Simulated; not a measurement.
**CdTe: band edges up the ladder**

An exercise on one series of results from a longer session: the logs are not shown, and one member is left open.

Method: DFT PBEsol, scalar-relativistic, plane waves, PAW.

That is the level of the relaxation; later steps name their own.

## The structure to begin with

The structure is hexagonal, space group P6_3mc (No. 186). The conventional cell has a = 4.641 Å, b = 4.641 Å, c = 7.577 Å, α = 90.00°, β = 90.00°, γ = 120.00°. Around Cd (site symmetry 3m) lie 4 Te at 2.82 to 2.92 Å. Te (site symmetry 3m) has 4 Cd at 2.82 to 2.92 Å as nearest neighbours.

Coordinates:

```cif
data_structure
_symmetry_space_group_name_H-M 'P6_3mc'
_symmetry_Int_Tables_number 186
_cell_length_a 4.6411
_cell_length_b 4.6411
_cell_length_c 7.5768
_cell_angle_alpha 90.000
_cell_angle_beta 90.000
_cell_angle_gamma 120.000
_cell_volume 141.34
loop_
_atom_site_label
_atom_site_type_symbol
_atom_site_symmetry_multiplicity
_atom_site_Wyckoff_symbol
_atom_site_fract_x
_atom_site_fract_y
_atom_site_fract_z
_atom_site_occupancy
Cd1 Cd 2 b 0.33333 0.66667 0.00000 1
Te1 Te 2 b 0.33333 0.66667 0.38500 1
```

The first run:

(A quick probe on a coarse mesh, which set the mesh and smearing, is not shown.)

Contents of input.yaml:

```yaml
crystal:
  lattice:
    - [4.64108505, 0.0, 0.0]
    - [-2.32054253, 4.01929756, 0.0]
    - [0.0, 0.0, 7.57684118]
  atoms:
    - { symbol: Cd, position: [0.33333333, 0.66666667, 0.0] }
    - { symbol: Cd, position: [0.66666667, 0.33333333, 0.5] }
    - { symbol: Te, position: [0.33333333, 0.66666667, 0.385] }
    - { symbol: Te, position: [0.66666667, 0.33333333, 0.885] }
basis:
  ecutwfc: 420
kpoints:
  mp_grid: { grid: [9, 9, 4] }
hamiltonian:
  xc: pbesol
scf:
  occupations: { method: gaussian, width: 0.02 }
output:
  forces: true
  stress: true
  eigenvalues: true
relax:
  adjacent_minimum: "off"
  f_tol: 0.005
  max_steps: 80
  cell: { stress_tol: 0.05 }
```

Launch:

```console
dft run input.yaml --threads 4 --pin off --max-ram 10240MiB --backend cpu --events-out ev --progress --plain --runs-dir out
```

Steps of the session up to this table: Full relaxation; Band edges over the whole zone; Levels with PBEsol, 250 eV and coarse mesh; Levels with LDA; Levels with PBE0; The run at Hartree-Fock.

One of the session's tables, all rows but one given; the rest of the session is left out.

| level | gap (eV) | least direct gap (eV) |
| --- | --- | --- |
| PBEsol, 250 eV and coarse mesh | 0.65 | 0.65 |
| LDA | 0.54 | 0.54 |
| PBE0 | ? | ? |
| Hartree-Fock | 7.41 | 7.41 |

Q: Estimate the row for PBE0 from the others.

The run gave: gap (eV): 2.27; least direct gap (eV): 2.27. In the column «gap (eV)» it lies between PBEsol, 250 eV and coarse mesh (0.65) and Hartree-Fock (7.41).

Gaps are by band count over the mesh and the named points; a gap of 0 means that the bands overlap or touch.

To keep in mind: The cheap run is there to show what low settings cost; its numbers aren't properties. Spin-orbit coupling is left out, which matters for the bands of Te. Warnings in the runs' records: cutoff below recommended.

Cost: 4 of the runs behind this (inputs of 4 atoms) took 1.6 s to 2.4 min of wall time each, on 4 threads of Intel Xeon at 2.7 GHz. The hosts were shared, and the program was a development build.
